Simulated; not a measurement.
# Manganese, simple cubic under PBE: from relaxation to bulk modulus

The plan for manganese in the simple cubic structure: relax it, solve it on a dense k-mesh, switch on spin-orbit coupling, then scale the cell to 7 volumes from 88 to 112 % of the relaxed one and try a fit of the equation of state. The start is ferromagnetic. The k-meshes are 13×13×13 for the relaxation; 22×22×22 for the dense run; 14×14×14 for spin-orbit coupling; 15×15×15 for the volumes.

Program: an electronic-structure code. Level of theory: DFT PBE, plane waves (420 eV) with PAW, scalar-relativistic. These are calculated values, not measurements.

## 1. The system as given

It takes space group Pm-3m (No. 221, cubic). The conventional cell has a = 2.332 Å, b = 2.332 Å, c = 2.332 Å, α = 90.00°, β = 90.00°, γ = 90.00°. Mn (site symmetry m-3m) is surrounded by 6 Mn at 2.33 Å.

Coordinates:

```
CELL_PARAMETERS angstrom
2.33246 0.00000 0.00000
0.00000 2.33246 0.00000
0.00000 0.00000 2.33246
ATOMIC_POSITIONS crystal
Mn 0.00000 0.00000 0.00000
```

Starting moments (μB): +3.

## 2. Relaxation of the cell

The input, input.yaml:

```yaml
crystal:
  lattice:
    - [2.3324620846, 0.0, 0.0]
    - [0.0, 2.3324620846, 0.0]
    - [0.0, 0.0, 2.3324620846]
  atoms:
    - { symbol: Mn, position: [0.0, 0.0, 0.0], spin: 3.0 }
hamiltonian:
  xc: pbe
  pseudopotentials:
    kind: paw
    paw:
      Mn: "pseudopotentials/Mn.paw"
basis:
  ecutwfc: 420
  fft_grid_basis: typed
kpoints:
  mp_grid: { grid: [13, 13, 13], shift: [0, 0, 0] }
magnetization:
  spin_polarized: true
scf:
  occupations: { method: fermi_dirac, width: 0.05 }
relax:
  max_steps: 60
  f_tol: 0.01
  cell: {}
```

The run is started by

```bash
$ dft run input.yaml --threads 1 --pin off --max-ram 3584MiB --backend cpu --events-out ev --progress --plain --runs-dir out
```

The program printed:

```text
Engine: dft, x86_64-unknown-linux-gnu
Pseudopotentials: kind: paw
Pseudopotential: Mn, paw, valence charge 15, recommended cutoff 420 eV (normal), <dir>
Functional definition: PBE
  parameter kappa = 0.804
  parameter beta = 0.06672455060314922
  exchange = pbe_x(kappa = kappa, mu = beta*pi^2/3)
  correlation = pbe_c(beta = beta)
Crystal: 1 atoms, lattice volume = 12.689 Å³
Basis set: ecut = 420 eV, 251 PW (Γ), exchange–correlation on 32×32×32 points (8 copies of the dense FFT grid, shifted against one another)
Bands: 13, of which v1, the nominal top of the filled ones, is band 8 counted from 1 (7 counted from 0)
Symmetry: 48 space group operations
Space group: Pm-3m (ITA 221), of the structure as read, at distance tolerance 2.3e-5 Å
Magnetic group: BNS 221.92 (UNI 1594), of the structure as read, at distance tolerance 2.3e-5 Å
k-points: 84 of 2197
Non-local potential: Mn, projectors of the file, l = 0: 3, l = 1: 2, l = 2: 3, l = 3: 1
PAW form: soft (Blöchl's): semilocal exchange-correlation on the pseudo side does not see the compensation charge
PAW one-centre angular grid: Mn, 590 points (default); XC on 64 Gauss nodes
Initial density: superposition of atomic densities (chi_scale 0.1, normalization cell)
Starting moments: Σ|m| = 3 μB on 1 of 1 site
Initial wavefunctions: pseudopotential atomic-orbital guess
Functional: x = pbe(κ = 0.804, μ = 0.2195149727645171), c = pbe(β = 0.06672455060314922)
SCF iter   1: F=—  HF=-3896.670872 eV  |F-HF|=—  |Δ(HF+E_count)|=         —  Δρ=8.72e-2 (↑8.72e-2 ↓3.40e-2)  dr2=7.00e-1  dr2_m=2.82e-1  M=2.393 μB ∫|m|=2.409 μB  β_m=0.30  ethr=3.10e-3  ⟨swp⟩=3.8  Hψ=10024  notcnv=0
Mixer restart at iter 1: flushing history
preconditioner: auto → none  [metal: Δε(μ)=0.022 eV  Ē_g=11.260 eV  σ=0.050 eV  W_gap=0.11  n_scr=6 (ndim 8)  ℏωp=27.6 eV  f_vac=0.000  D(μ)=2.03/eV (n_scr^D=26)  sad-step TF]
SCF iter   2: F=—  HF=-3896.613471 eV  |F-HF|=—  |Δ(HF+E_count)|=   5.74e-2  Δρ=3.71e-2 (↑3.71e-2 ↓3.16e-2)  dr2=4.53e-2  dr2_m=1.19e-1  M=2.381 μB ∫|m|=2.401 μB  β_m=0.40  ethr=3.10e-3  ⟨swp⟩=2.1  Hψ=4251  notcnv=0  defer=147
SCF iter   3: F=—  HF=-3898.415868 eV  |F-HF|=—  |Δ(HF+E_count)|=         —  Δρ=2.46e-1 (↑2.46e-1 ↓1.85e-1)  dr2=4.52e-1  dr2_m=5.36e0  M=0.493 μB ∫|m|=0.502 μB  β_m=1.00  ethr=3.02e-4  ⟨swp⟩=2.5  Hψ=3126  notcnv=0  defer=148
Mixer restart at iter 3: flushing history
SCF iter   4: F=—  HF=-3899.311017 eV  |F-HF|=—  |Δ(HF+E_count)|=   8.95e-1  Δρ=2.32e-1 (↑2.32e-1 ↓4.00e-2)  dr2=4.96e0  dr2_m=1.59e0  M=1.466 μB ∫|m|=1.496 μB  β_m=0.40  ethr=3.33e-4  ⟨swp⟩=4.0  Hψ=6089  notcnv=0  defer=148
SCF iter   5: F=—  HF=-3898.249247 eV  |F-HF|=—  |Δ(HF+E_count)|=    1.06e0  Δρ=9.01e-2 (↑9.01e-2 ↓2.24e-2)  dr2=8.99e-1  dr2_m=1.71e-1  M=0.558 μB ∫|m|=0.573 μB  β_m=0.34  ethr=3.33e-4  ⟨swp⟩=4.0  Hψ=7094  notcnv=0  defer=81
SCF iter   6: F=—  HF=-3897.852104 eV  |F-HF|=—  |Δ(HF+E_count)|=   3.97e-1  Δρ=1.22e-2 (↑8.64e-3 ↓1.22e-2)  dr2=5.83e-3  dr2_m=1.15e-2  M=0.697 μB ∫|m|=0.716 μB  β_m=0.33  ethr=3.33e-4  ⟨swp⟩=3.0  Hψ=6162  notcnv=0  defer=62
SCF iter   7: F=—  HF=-3897.857935 eV  |F-HF|=—  |Δ(HF+E_count)|=   5.83e-3  Δρ=1.04e-2 (↑7.97e-3 ↓1.04e-2)  dr2=3.39e-3  dr2_m=9.08e-3  M=0.689 μB ∫|m|=0.708 μB  β_m=0.66  ethr=3.89e-5  ⟨swp⟩=1.5  Hψ=2720  notcnv=0  defer=57
SCF iter   8: F=—  HF=-3897.872548 eV  |F-HF|=—  |Δ(HF+E_count)|=   1.46e-2  Δρ=2.37e-3 (↑2.37e-3 ↓2.36e-3)  dr2=2.63e-6  dr2_m=6.48e-4  M=0.653 μB ∫|m|=0.672 μB  β_m=0.83  ethr=2.26e-5  ⟨swp⟩=2.2  Hψ=3364  notcnv=0  defer=57
SCF iter   9: F=—  HF=-3897.872612 eV  |F-HF|=—  |Δ(HF+E_count)|=   6.46e-5  Δρ=1.71e-3 (↑1.71e-3 ↓1.71e-3)  dr2=6.62e-7  dr2_m=3.40e-4  M=0.649 μB ∫|m|=0.667 μB  β_m=0.90  ethr=1.75e-8  ⟨swp⟩=2.1  Hψ=3421  notcnv=0  defer=57
SCF iter  10: F=—  HF=-3897.872601 eV  |F-HF|=—  |Δ(HF+E_count)|=   1.12e-5  Δρ=1.25e-3 (↑1.25e-3 ↓1.03e-3)  dr2=4.25e-6  dr2_m=1.51e-4  M=0.646 μB ∫|m|=0.664 μB  β_m=0.95  ethr=4.42e-9  ⟨swp⟩=2.1  Hψ=3473  notcnv=0  defer=57
SCF iter  11: F=—  HF=-3897.872587 eV  |F-HF|=—  |Δ(HF+E_count)|=   1.46e-5  Δρ=3.65e-4 (↑3.65e-4 ↓2.96e-4)  dr2=4.36e-7  dr2_m=1.27e-5  M=0.642 μB ∫|m|=0.660 μB  β_m=0.98  ethr=4.42e-9  ⟨swp⟩=2.1  Hψ=3511  notcnv=0  defer=57
SCF iter  12: F=—  HF=-3897.872582 eV  |F-HF|=—  |Δ(HF+E_count)|=   4.77e-6  Δρ=3.95e-5 (↑3.95e-5 ↓2.57e-5)  dr2=1.90e-8  dr2_m=1.22e-7  M=0.641 μB ∫|m|=0.659 μB  β_m=0.99  ethr=2.91e-9  ⟨swp⟩=2.2  Hψ=3261  notcnv=0  defer=57
SCF iter  13: F=—  HF=-3897.872582 eV  |F-HF|=—  |Δ(HF+E_count)|=   1.93e-8  Δρ=4.95e-6 (↑4.95e-6 ↓2.77e-6)  dr2=5.60e-9  dr2_m=1.52e-10  M=0.641 μB ∫|m|=0.659 μB  β_m=0.97  ethr=1.27e-10  ⟨swp⟩=2.2  Hψ=3363  notcnv=0  defer=57
SCF iter  14: F=-3897.872582 eV  HF=-3897.872582 eV  |F-HF|=7.73e-12  |Δ(HF+E_count)|=  5.50e-10  Δρ=3.97e-7 (↑3.97e-7 ↓3.42e-7)  dr2=1.00e-11  dr2_m=5.53e-12  M=0.641 μB ∫|m|=0.659 μB  ethr=3.73e-11  ⟨swp⟩=1.9  Hψ=6250  notcnv=0
SCF 1 converged in 14 iterations: F = -3897.872582 eV  dr2 = 1.00e-11
relax step   1: F+E_penalty+E_count = -3897.87258182 eV  Δ(F+E_penalty+E_count) = +0.000e0 eV  max|allowed force component| = 0.000e0 eV/Å  Δτ_max = 0.0000 Å  P = -9.738 GPa  Ω = 12.689 Å³  (14 SCF iters, dr2 threshold 1.00e-7 eV, accepted)
Crystal: 1 atoms, lattice volume = 12.277 Å³
Initial density: handed on by an earlier stage of this run
Starting moments: Σ|m| = 3 μB on 1 of 1 site; this step starts from the density that it was given
Initial wavefunctions: those handed on with the density
iter 1 solved again at ethr=3.08e-5 eV; its pass at ethr=3.10e-3 eV (dr2=4.62e-3 eV) is discarded
SCF iter   1: F=—  HF=-3897.888154 eV  |F-HF|=—  |Δ(HF+E_count)|=         —  Δρ=1.11e-2 (↑1.11e-2 ↓5.56e-3)  dr2=4.54e-3  dr2_m=7.25e-3  M=0.619 μB ∫|m|=0.633 μB  β_m=0.30  ethr=3.08e-5  ⟨swp⟩=1.0  Hψ=13729  notcnv=0
preconditioner: auto → none  [metal: Δε(μ)=0.016 eV  Ē_g=11.458 eV  σ=0.050 eV  W_gap=0.08  n_scr=6 (ndim 8)  ℏωp=28.0 eV  f_vac=0.000  D(μ)=1.56/eV (n_scr^D=26)]
SCF iter   2: F=—  HF=-3897.887440 eV  |F-HF|=—  |Δ(HF+E_count)|=   7.14e-4  Δρ=6.20e-3 (↑5.59e-3 ↓6.20e-3)  dr2=1.21e-4  dr2_m=3.84e-3  M=0.614 μB ∫|m|=0.629 μB  β_m=0.40  ethr=3.02e-5  ⟨swp⟩=2.2  Hψ=3557  notcnv=0
SCF iter   3: F=—  HF=-3897.889837 eV  |F-HF|=—  |Δ(HF+E_count)|=         —  Δρ=5.45e-3 (↑5.45e-3 ↓5.24e-3)  dr2=2.10e-5  dr2_m=3.20e-3  M=0.594 μB ∫|m|=0.609 μB  β_m=0.40  ethr=8.06e-7  ⟨swp⟩=2.2  Hψ=3737  notcnv=0
Mixer restart at iter 3: flushing history
SCF iter   4: F=—  HF=-3897.890623 eV  |F-HF|=—  |Δ(HF+E_count)|=   7.86e-4  Δρ=4.68e-3 (↑4.14e-3 ↓4.68e-3)  dr2=4.70e-5  dr2_m=2.18e-3  M=0.582 μB ∫|m|=0.597 μB  β_m=0.37  ethr=1.40e-7  ⟨swp⟩=2.6  Hψ=3228  notcnv=0
SCF iter   5: F=—  HF=-3897.891768 eV  |F-HF|=—  |Δ(HF+E_count)|=   1.14e-3  Δρ=4.64e-3 (↑4.64e-3 ↓1.73e-3)  dr2=8.56e-4  dr2_m=1.08e-3  M=0.550 μB ∫|m|=0.565 μB  β_m=0.31  ethr=1.40e-7  ⟨swp⟩=2.8  Hψ=4508  notcnv=0
SCF iter   6: F=—  HF=-3897.891214 eV  |F-HF|=—  |Δ(HF+E_count)|=   5.54e-4  Δρ=9.47e-4 (↑9.47e-4 ↓8.51e-4)  dr2=6.00e-6  dr2_m=8.64e-5  M=0.527 μB ∫|m|=0.542 μB  β_m=0.59  ethr=1.40e-7  ⟨swp⟩=2.0  Hψ=3592  notcnv=0
SCF iter   7: F=—  HF=-3897.891382 eV  |F-HF|=—  |Δ(HF+E_count)|=   1.68e-4  Δρ=2.47e-4 (↑2.47e-4 ↓1.76e-4)  dr2=1.08e-5  dr2_m=2.08e-6  M=0.529 μB ∫|m|=0.543 μB  β_m=0.80  ethr=4.00e-8  ⟨swp⟩=2.0  Hψ=3484  notcnv=0
SCF iter   8: F=—  HF=-3897.891395 eV  |F-HF|=—  |Δ(HF+E_count)|=   1.31e-5  Δρ=2.13e-4 (↑2.13e-4 ↓5.37e-5)  dr2=2.42e-6  dr2_m=1.93e-6  M=0.530 μB ∫|m|=0.544 μB  β_m=0.90  ethr=4.00e-8  ⟨swp⟩=2.3  Hψ=2827  notcnv=0
SCF iter   9: F=—  HF=-3897.891394 eV  |F-HF|=—  |Δ(HF+E_count)|=   2.71e-7  Δρ=1.27e-5 (↑4.94e-6 ↓1.27e-5)  dr2=1.28e-8  dr2_m=6.50e-9  M=0.529 μB ∫|m|=0.543 μB  β_m=0.95  ethr=1.61e-8  ⟨swp⟩=2.2  Hψ=2963  notcnv=0
SCF iter  10: F=-3897.891394 eV  HF=-3897.891394 eV  |F-HF|=1.40e-10  |Δ(HF+E_count)|=   1.06e-8  Δρ=1.50e-6 (↑5.52e-7 ↓1.50e-6)  dr2=2.48e-10  dr2_m=6.61e-11  M=0.529 μB ∫|m|=0.543 μB  ethr=8.57e-11  ⟨swp⟩=2.1  Hψ=6602  notcnv=0
SCF 2 converged in 10 iterations: F = -3897.891394 eV  dr2 = 2.48e-10
relax step   2: F+E_penalty+E_count = -3897.89139444 eV  Δ(F+E_penalty+E_count) = -1.881e-2 eV  max|allowed force component| = 0.000e0 eV/Å  Δτ_max = 0.0000 Å  P = -4.678 GPa  Ω = 12.277 Å³  energy of the carried Pulay correction = +1.027e-4 eV  (10 SCF iters, dr2 threshold 1.00e-7 eV, accepted)
Crystal: 1 atoms, lattice volume = 11.920 Å³
iter 1 solved again at ethr=2.37e-5 eV; its pass at ethr=3.10e-3 eV (dr2=3.55e-3 eV) is discarded
SCF iter   1: F=—  HF=-3897.892863 eV  |F-HF|=—  |Δ(HF+E_count)|=         —  Δρ=8.95e-3 (↑8.95e-3 ↓4.40e-3)  dr2=3.40e-3  dr2_m=4.33e-3  M=0.521 μB ∫|m|=0.532 μB  β_m=0.30  ethr=2.37e-5  ⟨swp⟩=1.0  Hψ=13642  notcnv=0
preconditioner: auto → none  [metal: Δε(μ)=0.010 eV  Ē_g=11.749 eV  σ=0.050 eV  W_gap=0.05  n_scr=6 (ndim 8)  ℏωp=28.5 eV  f_vac=0.000  D(μ)=1.44/eV (n_scr^D=18)]
SCF iter   2: F=—  HF=-3897.892613 eV  |F-HF|=—  |Δ(HF+E_count)|=         —  Δρ=5.37e-3 (↑4.89e-3 ↓5.37e-3)  dr2=8.78e-5  dr2_m=2.83e-3  M=0.513 μB ∫|m|=0.524 μB  β_m=0.30  ethr=2.27e-5  ⟨swp⟩=2.3  Hψ=3571  notcnv=0
Mixer restart at iter 2: flushing history
SCF iter   3: F=—  HF=-3897.894029 eV  |F-HF|=—  |Δ(HF+E_count)|=         —  Δρ=4.82e-3 (↑4.53e-3 ↓4.82e-3)  dr2=3.38e-5  dr2_m=2.37e-3  M=0.502 μB ∫|m|=0.513 μB  β_m=0.30  ethr=5.85e-7  ⟨swp⟩=2.0  Hψ=3064  notcnv=0
Mixer restart at iter 3: flushing history
SCF iter   4: F=—  HF=-3897.894868 eV  |F-HF|=—  |Δ(HF+E_count)|=         —  Δρ=4.31e-3 (↑3.99e-3 ↓4.31e-3)  dr2=2.53e-5  dr2_m=1.87e-3  M=0.493 μB ∫|m|=0.505 μB  β_m=0.30  ethr=2.25e-7  ⟨swp⟩=2.1  Hψ=3020  notcnv=0
Mixer restart at iter 4: flushing history
SCF iter   5: F=—  HF=-3897.895395 eV  |F-HF|=—  |Δ(HF+E_count)|=   5.27e-4  Δρ=3.82e-3 (↑3.46e-3 ↓3.82e-3)  dr2=2.32e-5  dr2_m=1.44e-3  M=0.486 μB ∫|m|=0.498 μB  β_m=0.26  ethr=1.69e-7  ⟨swp⟩=2.6  Hψ=3061  notcnv=0
SCF iter   6: F=—  HF=-3897.896033 eV  |F-HF|=—  |Δ(HF+E_count)|=   6.38e-4  Δρ=2.17e-3 (↑2.17e-3 ↓1.77e-3)  dr2=1.52e-5  dr2_m=4.21e-4  M=0.467 μB ∫|m|=0.478 μB  β_m=0.56  ethr=1.55e-7  ⟨swp⟩=2.0  Hψ=3418  notcnv=0
SCF iter   7: F=—  HF=-3897.896050 eV  |F-HF|=—  |Δ(HF+E_count)|=   1.69e-5  Δρ=8.02e-4 (↑8.02e-4 ↓4.64e-4)  dr2=7.00e-5  dr2_m=2.02e-5  M=0.447 μB ∫|m|=0.458 μB  β_m=0.48  ethr=1.01e-7  ⟨swp⟩=2.0  Hψ=3477  notcnv=0
SCF iter   8: F=—  HF=-3897.896053 eV  |F-HF|=—  |Δ(HF+E_count)|=   2.89e-6  Δρ=1.79e-4 (↑1.79e-4 ↓1.50e-4)  dr2=5.06e-6  dr2_m=1.65e-6  M=0.449 μB ∫|m|=0.460 μB  β_m=0.63  ethr=1.01e-7  ⟨swp⟩=2.1  Hψ=3401  notcnv=0
SCF iter   9: F=—  HF=-3897.896065 eV  |F-HF|=—  |Δ(HF+E_count)|=   1.29e-5  Δρ=1.45e-4 (↑1.45e-4 ↓3.01e-5)  dr2=1.40e-6  dr2_m=7.84e-7  M=0.450 μB ∫|m|=0.460 μB  β_m=0.82  ethr=3.37e-8  ⟨swp⟩=1.9  Hψ=2650  notcnv=0
SCF iter  10: F=—  HF=-3897.896066 eV  |F-HF|=—  |Δ(HF+E_count)|=   5.94e-7  Δρ=1.14e-5 (↑9.80e-6 ↓1.14e-5)  dr2=3.52e-8  dr2_m=1.62e-9  M=0.449 μB ∫|m|=0.459 μB  β_m=0.90  ethr=9.33e-9  ⟨swp⟩=1.8  Hψ=2664  notcnv=0
SCF iter  11: F=-3897.896066 eV  HF=-3897.896066 eV  |F-HF|=3.13e-10  |Δ(HF+E_count)|=   2.12e-8  Δρ=1.75e-6 (↑8.99e-7 ↓1.75e-6)  dr2=5.04e-10  dr2_m=5.75e-11  M=0.449 μB ∫|m|=0.460 μB  ethr=2.35e-10  ⟨swp⟩=2.4  Hψ=6689  notcnv=0
SCF 3 converged in 11 iterations: F = -3897.896066 eV  dr2 = 5.04e-10
relax step   3: F+E_penalty+E_count = -3897.89606610 eV  Δ(F+E_penalty+E_count) = -4.672e-3 eV  max|allowed force component| = 0.000e0 eV/Å  Δτ_max = 0.0000 Å  P = +0.762 GPa  Ω = 11.920 Å³  energy of the carried Pulay correction = +1.946e-4 eV  (11 SCF iters, dr2 threshold 1.00e-7 eV, accepted)
[... 13 lines left out ...]
relax step   4: F+E_penalty+E_count = -3897.89616217 eV  Δ(F+E_penalty+E_count) = -9.607e-5 eV  max|allowed force component| = 0.000e0 eV/Å  Δτ_max = 0.0000 Å  P = -0.045 GPa  Ω = 11.968 Å³  energy of the carried Pulay correction = +1.819e-4 eV  (8 SCF iters, dr2 threshold 1.00e-7 eV, accepted)
Initial wavefunctions: pseudopotential atomic-orbital guess (no wavefunctions were taken with the density)
iter 1 solved again at ethr=6.58e-9 eV; its pass at ethr=3.10e-3 eV (dr2=9.87e-7 eV) is discarded
SCF iter   1: F=—  HF=-3897.895972 eV  |F-HF|=—  |Δ(HF+E_count)|=         —  Δρ=6.91e-5 (↑6.91e-5 ↓5.82e-5)  dr2=1.01e-6  dr2_m=2.49e-8  M=0.459 μB ∫|m|=0.470 μB  β_m=0.65  ethr=6.58e-9  ⟨swp⟩=3.0  Hψ=16740  notcnv=0
preconditioner: auto → none  [metal: Δε(μ)=0.025 eV  Ē_g=11.735 eV  σ=0.050 eV  W_gap=0.12  n_scr=0 (ndim 8)  ℏωp=28.4 eV  f_vac=0.000  D(μ)=1.41/eV (n_scr^D=18)]
SCF iter   2: F=—  HF=-3897.895972 eV  |F-HF|=—  |Δ(HF+E_count)|=   3.76e-8  Δρ=4.14e-5 (↑4.14e-5 ↓3.39e-5)  dr2=3.64e-7  dr2_m=3.99e-9  M=0.459 μB ∫|m|=0.470 μB  β_m=0.43  ethr=6.58e-9  ⟨swp⟩=2.1  Hψ=2585  notcnv=0
SCF iter   3: F=—  HF=-3897.895972 eV  |F-HF|=—  |Δ(HF+E_count)|=   8.69e-8  Δρ=1.85e-5 (↑1.85e-5 ↓1.35e-5)  dr2=3.24e-8  dr2_m=5.84e-9  M=0.459 μB ∫|m|=0.470 μB  β_m=0.46  ethr=2.42e-9  ⟨swp⟩=2.5  Hψ=3343  notcnv=0
SCF iter   4: F=—  HF=-3897.895973 eV  |F-HF|=—  |Δ(HF+E_count)|=   1.92e-7  Δρ=8.75e-6 (↑5.31e-6 ↓8.75e-6)  dr2=5.69e-9  dr2_m=2.19e-9  M=0.459 μB ∫|m|=0.470 μB  β_m=0.73  ethr=2.16e-10  ⟨swp⟩=1.0  Hψ=2184  notcnv=0
SCF iter   5: F=—  HF=-3897.895973 eV  |F-HF|=—  |Δ(HF+E_count)|=   2.08e-7  Δρ=4.04e-6 (↑2.98e-6 ↓4.04e-6)  dr2=6.71e-10  dr2_m=9.72e-10  M=0.459 μB ∫|m|=0.470 μB  β_m=0.86  ethr=3.80e-11  ⟨swp⟩=2.0  Hψ=3513  notcnv=0
SCF iter   6: F=—  HF=-3897.895973 eV  |F-HF|=—  |Δ(HF+E_count)|=   2.93e-8  Δρ=3.26e-6 (↑3.26e-6 ↓2.63e-6)  dr2=3.00e-9  dr2_m=1.25e-11  M=0.459 μB ∫|m|=0.470 μB  β_m=0.86  ethr=4.47e-12  ⟨swp⟩=2.5  Hψ=3676  notcnv=0
SCF iter   7: F=—  HF=-3897.895973 eV  |F-HF|=—  |Δ(HF+E_count)|=  6.42e-10  Δρ=9.11e-7 (↑9.11e-7 ↓6.28e-7)  dr2=2.09e-10  dr2_m=2.47e-12  M=0.459 μB ∫|m|=0.470 μB  β_m=0.93  ethr=4.47e-12  ⟨swp⟩=2.3  Hψ=3322  notcnv=0
SCF iter   8: F=—  HF=-3897.895973 eV  |F-HF|=—  |Δ(HF+E_count)|=  9.60e-11  Δρ=1.15e-7 (↑1.15e-7 ↓3.23e-8)  dr2=7.99e-13  dr2_m=5.43e-13  M=0.459 μB ∫|m|=0.470 μB  β_m=0.97  ethr=1.39e-12  ⟨swp⟩=2.5  Hψ=3148  notcnv=0
SCF iter   9: F=-3897.895973 eV  HF=-3897.895973 eV  |F-HF|=1.82e-12  |Δ(HF+E_count)|=  9.09e-13  Δρ=3.02e-8 (↑2.73e-8 ↓3.02e-8)  dr2=3.00e-13  dr2_m=3.11e-16  M=0.459 μB ∫|m|=0.470 μB  ethr=1.00e-12  ⟨swp⟩=3.1  Hψ=7585  notcnv=0
SCF 5 converged in 9 iterations: F = -3897.895973 eV  dr2 = 3.00e-13
relax step   5: F+E_penalty+E_count = -3897.89597290 eV  Δ(F+E_penalty+E_count) = +1.893e-4 eV  max|allowed force component| = 0.000e0 eV/Å  Δτ_max = 0.0000 Å  P = -0.037 GPa  Ω = 11.968 Å³  stress off target by 3.71e-2 GPa  SCF on the basis re-selected at this cell (its energy is not comparable with the rows above)  (9 SCF iters)
basis re-selected at this cell: Δ(F+E_penalty+E_count) = +1.893e-4 eV, ΔP = +0.008 GPa vs the last step (what re-selecting the basis moved, of the pressure what is left beyond the Pulay correction that the steps carried, after the strain that the cell walked since its last selection, with what the two solves' SCF thresholds leave and, on support functions, any second-order correction that the steps lacked; it is no measure of the basis error at this ecutwfc). This SCF's stress stands 3.71e-2 GPa from its target on what of the cell is left free (relax.cell.stress_tol is 5.00e-2 GPa) and its largest allowed force component is 0.00e0 eV/Å (relax.f_tol is 1.00e-2 eV/Å): within both
SCF converged after 9 iterations
Magnetization: 0.4586 μB (7.7293 up, 7.2707 down)
Absolute magnetization: 0.4696 μB (∫|ρ↑−ρ↓|, with the PAW one-centre terms)
Spin contamination: 0.0040 ħ² per cell (⟨S²⟩ above its minimum at these occupations)
Per-site moments (μB) at R_I (Å): [(0.4404281517596061, 0.9435617392815431)]
Free energy (F): -3897.895973 eV
Harris-Foulkes:  -3897.895973 eV  (|F-HF|=1.82e-12)
Internal energy: -3897.883806 eV  (E = F + TS)
E sigma→0 (E₀):  -3897.889890 eV
Entropy (-TS):   -0.012167 eV (-12.167 meV/atom)
Fermi energy:    18.225403 eV
--- Per-component energies (eV) ---
  E_band       = -190.151050
  E_kinetic    = 309.437863
  E_local      = -1753.417093  (includes V_loc(G=0)·N_el)
  E_nonlocal   = 240.214845
  E_hartree    = 729.300860
  E_xc         = -114.871163
  E_vxc        = -147.154404  (∫ρ·V_xc dr)
  E_paw        = -1299.165639  (= ΣΔE_a)
  E_vpaw       = -297.833942  (= ΣTr[D̂ρ^β])
  E_aug_tail   = -0.000010  (compensation charges beyond the density's cutoff)
  E_ewald      = -2009.383470
  E_smearing   = -0.012167  (= −TS)
  E_closure    = 0.000000  (closes the sum)
  Σ components = -3897.895973   (vs F -3897.895973, Δ=0.00e0)
--- Forces (eV/Å), atoms counted from 1 ---
  atom   1  Mn     0.00000000     0.00000000     0.00000000
  max |Σ_I F_I| component: 2.88e-32 eV/Å
--- Stress (GPa, compression-positive) ---
       -0.037139      -0.000000      -0.000000
       -0.000000      -0.037139      -0.000000
       -0.000000      -0.000000      -0.037139
  P = ⅓ Tr σ = -0.0371 GPa (-0.371 kbar)
--- Relaxed structure (4 steps of the walk, 4 accepted, 1 SCFs on fresh bases) ---
  F+E_penalty+E_count = -3897.89597290 eV   max|allowed force component| = 0.000e0 eV/Å   (the final SCF, on the basis selected at the relaxed cell)
  cell:  # Å, volume = 11.9685 Å³
    - [2.287422398258286, -1.6839348406979541e-34, 6.419766481290786e-35]
    - [-1.6839348406979541e-34, 2.287422398258286, 0.0]
    - [-1.925929944387236e-34, -6.419766481290786e-35, 2.287422398258286]
  atoms:
    - { symbol: Mn, position: [0.0, 0.0, 0.0] }
```

Wall time 26 s (1 thread of Intel Xeon Platinum 8259CL at 2.50GHz (Skylake/Cascade Lake), shared host); peak memory 0.41 GiB.

Relaxation path:

| step | energy change (meV/atom) | largest force (eV/Å) | pressure (GPa) | volume (Å³/atom) |
| --- | --- | --- | --- | --- |
| 1 | 0.00 | 0.0000 | -9.74 | 12.689 |
| 2 | -18.81 | 0.0000 | -4.68 | 12.277 |
| 3 | -23.48 | 0.0000 | 0.76 | 11.920 |
| 4 | -23.58 | 0.0000 | -0.05 | 11.968 |
| 5 | -23.39 | 0.0000 | -0.04 | 11.968 |

Steps that repeat a cell are solved on a basis chosen anew, so their changes of energy are no gain of the relaxation.

The cell of the run, before and after:

|  | before | after | change |
| --- | --- | --- | --- |
| a (Å) | 2.332 | 2.287 | -1.9 % |
| b (Å) | 2.332 | 2.287 | -1.9 % |
| c (Å) | 2.332 | 2.287 | -1.9 % |
| volume (Å³/atom) | 12.689 | 11.968 | -5.7 % |
| shortest distance (Å) | 2.332 | 2.287 | -1.9 % |
| space group (spins left aside) | Pm-3m | Pm-3m | same |

(Part 1 of 2 ends here.)
